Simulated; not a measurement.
# Ru (sc type): how the settings move a single-point run

How sensitive is a single-point run of Ru (sc type) to its settings? A reference run comes first, then one run with altered input.

Computed with an electronic-structure code (reference: DFT, PBE, all-electron PAW with datasets made for the crystal, scalar-relativistic, unless a step's input says otherwise).

## (1) Starting point

Symmetry: Pm-3m, No. 221, cubic system. The conventional cell has a = 2.512 Å, b = 2.512 Å, c = 2.512 Å, α = 90.00°, β = 90.00°, γ = 90.00°. Ru (site symmetry m-3m) has 6 Ru at 2.51 Å as nearest neighbours.

Coordinates:

```cif
data_structure
_symmetry_space_group_name_H-M 'Pm-3m'
_symmetry_Int_Tables_number 221
_cell_length_a 2.5121
_cell_length_b 2.5121
_cell_length_c 2.5121
_cell_angle_alpha 90.000
_cell_angle_beta 90.000
_cell_angle_gamma 90.000
_cell_volume 15.85
loop_
_atom_site_label
_atom_site_type_symbol
_atom_site_symmetry_multiplicity
_atom_site_Wyckoff_symbol
_atom_site_fract_x
_atom_site_fract_y
_atom_site_fract_z
_atom_site_occupancy
Ru1 Ru 1 a 0.00000 0.00000 0.00000 1
```

## (2) Reference

input.yaml

```yaml
crystal:
  lattice:
    - [2.5121183181, 0.0, 0.0]
    - [0.0, 2.5121183181, 0.0]
    - [0.0, 0.0, 2.5121183181]
  atoms:
    - { symbol: Ru, position: [0.0, 0.0, 0.0] }
kpoints:
  mp_grid: { grid: [15, 15, 15] }
scf:
  occupations: { method: fermi_dirac, width: 0.1 }
hamiltonian:
  xc: pbe
  pseudopotentials: { kind: all_electron, datasets: crystal }
output:
  forces: true
  stress: true
  eigenvalues: true
```

On the command line:

```sh
$ dft run input.yaml --threads 1 --pin off --max-ram 2048MiB --backend cpu --events-out ev --progress --plain --runs-dir out
```

Excerpt of the output:

```text
[...]
Basis set: ecut = 360 eV, 251 PW (Γ), exchange–correlation on 32×32×32 points (8 copies of the dense FFT grid, shifted against one another)
[...]
k-points: 120 of 3375
[...]
SCF iter   1: F=—  HF=-123294.501912 eV  |F-HF|=—  |Δ(HF+E_count)|=         —  Δρ=1.02e-1  dr2=1.59e0  ethr=1.92e-2  ⟨swp⟩=2.1  Hψ=5863  notcnv=0
preconditioner: auto → none  [metal: Δε(μ)=0.042 eV  Ē_g=9.981 eV  σ=0.100 eV  W_gap=0.10  n_scr=0 (ndim 8)  ℏωp=26.4 eV  f_vac=0.000  D(μ)=1.45/eV (n_scr^D=18)]
[...]
SCF iter   2: F=—  HF=-123294.095079 eV  |F-HF|=—  |Δ(HF+E_count)|=   4.07e-1  Δρ=1.55e-2  dr2=2.84e-2  ethr=3.45e-4  ⟨swp⟩=2.2  Hψ=4808  notcnv=1  defer=6
[...]
SCF iter   6: F=—  HF=-123294.076000 eV  |F-HF|=—  |Δ(HF+E_count)|=   9.83e-6  Δρ=6.43e-5  dr2=2.82e-7  ethr=1.20e-7  ⟨swp⟩=2.0  Hψ=2386  notcnv=0  defer=2
SCF iter   7: F=-123294.076000 eV  HF=-123294.076000 eV  |F-HF|=2.33e-9  |Δ(HF+E_count)|=   4.41e-7  Δρ=5.75e-6  dr2=2.31e-9  ethr=3.53e-9  ⟨swp⟩=2.0  Hψ=1535  notcnv=0
[...]
SCF converged after 7 iterations
Free energy (F): -123294.076000 eV
[...]
E sigma→0 (E₀):  -123294.051564 eV
[...]
Fermi energy:    21.560259 eV
[...]
  P = ⅓ Tr σ = -0.0433 GPa (-0.433 kbar)
[...]
```

Run time: 5.3 s. Hardware: 1 thread of Arm Neoverse V1, shared host; peak memory 0.37 GiB.

## (3) Changed: dr2_threshold 1.0e-06

Edit input.yaml of step 2 so:

```diff
@@ -11,2 +11,3 @@
   occupations: { method: fermi_dirac, width: 0.1 }
+  convergence: { dr2_threshold: 1.0e-06 }
 hamiltonian:
```

On the command line:

```sh
$ dft run input.yaml --threads 1 --pin off --max-ram 2048MiB --backend cpu --events-out ev --progress --plain --runs-dir out
```

The program printed:

```text
Warning: scf.convergence.dr2_threshold = 1e-6 eV is looser than this run's default, which is 1e-7 eV or tighter. The error in the forces grows as the threshold's square root, so leave the key out unless less accurate forces are enough
Warning: output.stress: scf.convergence.dr2_threshold = 1e-6 eV is looser than the 3.125e-8 eV advised for a printed stress on datasets or a basis made for the crystal, by an estimate of what a threshold leaves in their stress. Set scf.convergence.dr2_threshold to 3.125e-8 eV or tighter
hamiltonian.pseudopotentials.datasets: crystal makes datasets for this crystal and solves the spheres of its atoms anew in each pass: cutoff 360.0 eV, the density's 1440.0 eV; for an error of 0.50 meV an atom under PBE, 0.5 meV for the cell; an energy difference from a run of another recipe may be off by several times the error for the cell, under r2SCAN by more, where some 0.1 meV an atom stays at smaller errors; Ru in spheres of 1.254 Å, 8 of its electrons in bands, 8 on its site; only band paths and densities of states list, in semicore columns, the levels of the semicore shells that are solved separately: 4s of Ru, 4p of Ru
Engine: dft
Pseudopotentials: kind: all_electron
Pseudopotential: Ru, paw, valence charge 16, recommended cutoff 360 eV (normal), Koelling and Harmon's equation, gaussian nucleus
Functional definition: PBE
  parameter kappa = 0.804
  parameter beta = 0.06672455060314922
  exchange = pbe_x(kappa = kappa, mu = beta*pi^2/3)
  correlation = pbe_c(beta = beta)
Crystal: 1 atoms, lattice volume = 15.853 Å³
Basis set: ecut = 360 eV, 251 PW (Γ), exchange–correlation on 32×32×32 points (8 copies of the dense FFT grid, shifted against one another)
Bands: 8, of which v1, the nominal top of the filled ones, is band 4 counted from 1 (3 counted from 0)
Symmetry: 48 space group operations
Space group: Pm-3m (ITA 221), of the structure as read, at distance tolerance 2.5e-5 Å
k-points: 120 of 3375
Non-local potential: Ru, projectors of the file, l = 0: 1, l = 1: 1, l = 2: 2
PAW form: soft (Blöchl's): semilocal exchange-correlation on the pseudo side does not see the compensation charge
PAW one-centre angular grid: Ru, 590 points (default); XC on its mesh's 1849 points in the sphere
Initial density: superposition of atomic densities (neutral atoms: chi_scale 0, normalization atom)
Initial wavefunctions: pseudopotential atomic-orbital guess
Functional: x = pbe(κ = 0.804, μ = 0.2195149727645171), c = pbe(β = 0.06672455060314922)
iter 1 solved again at ethr=1.92e-2 eV; its pass at ethr=1.00e-1 eV (dr2=1.54e0 eV) is discarded
SCF iter   1: F=—  HF=-123294.501912 eV  |F-HF|=—  |Δ(HF+E_count)|=         —  Δρ=1.02e-1  dr2=1.59e0  ethr=1.92e-2  ⟨swp⟩=2.1  Hψ=5863  notcnv=0
preconditioner: auto → none  [metal: Δε(μ)=0.042 eV  Ē_g=9.981 eV  σ=0.100 eV  W_gap=0.10  n_scr=0 (ndim 8)  ℏωp=26.4 eV  f_vac=0.000  D(μ)=1.45/eV (n_scr^D=18)]
iter 2 solved again at ethr=3.45e-4 eV; its pass at ethr=1.92e-2 eV (dr2=2.76e-2 eV) is discarded
SCF iter   2: F=—  HF=-123294.095079 eV  |F-HF|=—  |Δ(HF+E_count)|=   4.07e-1  Δρ=1.55e-2  dr2=2.84e-2  ethr=3.45e-4  ⟨swp⟩=2.2  Hψ=4808  notcnv=1  defer=6
SCF iter   3: F=—  HF=-123294.079028 eV  |F-HF|=—  |Δ(HF+E_count)|=   1.61e-2  Δρ=5.91e-3  dr2=2.90e-3  ethr=3.45e-4  ⟨swp⟩=3.0  Hψ=2280  notcnv=0  defer=1
SCF iter   4: F=—  HF=-123294.076097 eV  |F-HF|=—  |Δ(HF+E_count)|=   2.93e-3  Δρ=2.08e-3  dr2=3.80e-4  ethr=3.63e-5  ⟨swp⟩=2.0  Hψ=1532  notcnv=0
SCF iter   5: F=—  HF=-123294.076010 eV  |F-HF|=—  |Δ(HF+E_count)|=   8.66e-5  Δρ=3.54e-4  dr2=9.64e-6  ethr=4.75e-6  ⟨swp⟩=2.0  Hψ=1534  notcnv=0
SCF iter   6: F=—  HF=-123294.076000 eV  |F-HF|=—  |Δ(HF+E_count)|=   9.83e-6  Δρ=6.43e-5  dr2=2.82e-7  ethr=1.20e-7  ⟨swp⟩=2.0  Hψ=2386  notcnv=0  defer=2
SCF iter   7: F=-123294.076000 eV  HF=-123294.076000 eV  |F-HF|=2.33e-9  |Δ(HF+E_count)|=   4.41e-7  Δρ=5.75e-6  dr2=2.31e-9  ethr=3.53e-9  ⟨swp⟩=2.0  Hψ=1535  notcnv=0
SCF 1 converged in 7 iterations: F = -123294.076000 eV  dr2 = 2.31e-9
  Residual-converged pass: ⟨swp⟩=2.6  Hψ=1543  notcnv=0  max |occ|·‖R‖ = 2.1e-5 eV (tolerance 2.1e-5 eV)  dr2=2.34e-9  dr2_onsite=1.68e-8  max |Δocc| = 1.4e-9
SCF converged after 7 iterations
Free energy (F): -123294.076000 eV
Harris-Foulkes:  -123294.076000 eV  (|F-HF|=2.33e-9)
Internal energy: -123294.027129 eV  (E = F + TS)
E sigma→0 (E₀):  -123294.051564 eV
Entropy (-TS):   -0.048871 eV (-48.871 meV/atom)
Past the cutoff: the bands carry plane waves up to 1.75 times it, of which those up to 1.5 times it add -0.000136 eV an atom, each by itself; the spheres take 0.000131 eV an atom off the energy for waves past 1.75 times it
By the cutoff:   a pressure is off by up to 0.007 GPa (1.2 times the spheres' own share and the shells' term, over an atom's volume, and 0.004 GPa: a bound that held against runs at twice the plane waves)
Past the cutoffs: a stress includes 0.0045 GPa for waves and charges beyond them, in addition to the slope of what the spheres take
In the spheres:  the bands' charges fall short by 5.1e-8 e at most (sound up to 1e-3), those of shells solved beside the bands by 6.6e-8 e (sound up to 5e-4)
Fermi energy:    21.560259 eV
--- Per-component energies (eV) ---
  The terms above E_closure are by the made datasets' own strengths, without shells solved beside the bands.
--- Forces (eV/Å), atoms counted from 1 ---
  atom   1  Ru    -0.00000000     0.00000000     0.00000000
  max |Σ_I F_I| component: 9.86e-32 eV/Å
--- Stress (GPa, compression-positive) ---
       -0.043264       0.000000       0.000000
        0.000000      -0.043264       0.000000
        0.000000       0.000000      -0.043264
  P = ⅓ Tr σ = -0.0433 GPa (-0.433 kbar)
  It holds what live shells' own plane waves past their cutoff add
--- Band table (eV; the first three rows and the last of 120) ---
  k-point 0: bands = ["14.4464", "16.2496", "16.2496", "23.1692", "23.1692", "23.1692", "38.0832"]
  k-point 1: bands = ["14.5816", "16.2793", "16.3869", "23.0283", "23.0283", "23.1799", "37.2720"]
  k-point 2: bands = ["14.9441", "16.3646", "16.8160", "22.6497", "22.6497", "23.2103", "35.5506"]
  k-point 119: bands = ["16.8805", "16.9368", "16.9368", "25.0348", "25.0348", "30.8503", "33.5948"]
```

Run time: 5.6 s. Hardware: 1 thread of Arm Neoverse V1, shared host; peak memory 0.37 GiB.

Energy and cycle count are those of the reference, so the change (convergence setting) left the result and the number of cycles as they were.

## (4) Comparison

```tsv
run	ending	energy change	pressure (GPa)	gap (eV)	force (eV/Å)	cycles	time
reference	converged	0	0.0	0.00	0.00	7	5.3 s
1: dr2_threshold 1.0e-06	converged	0.0 meV/atom	0.0	0.00	0.00	7	5.6 s
```

Residual by cycle in the longest SCF loop of each run; runs are numbered as in the table. The quantity is the density residual dr2, in eV.

```tsv
cycle	reference	run 1
1	1.59	1.59
2	0.0284	0.0284
3	0.0029	0.0029
4	3.8e-4	3.8e-4
5	9.6e-6	9.6e-6
6	2.8e-7	2.8e-7
7	2.3e-9	2.3e-9
```

Energy and cycle count are those of the reference, so the change (convergence setting) left the result and the number of cycles as they were.
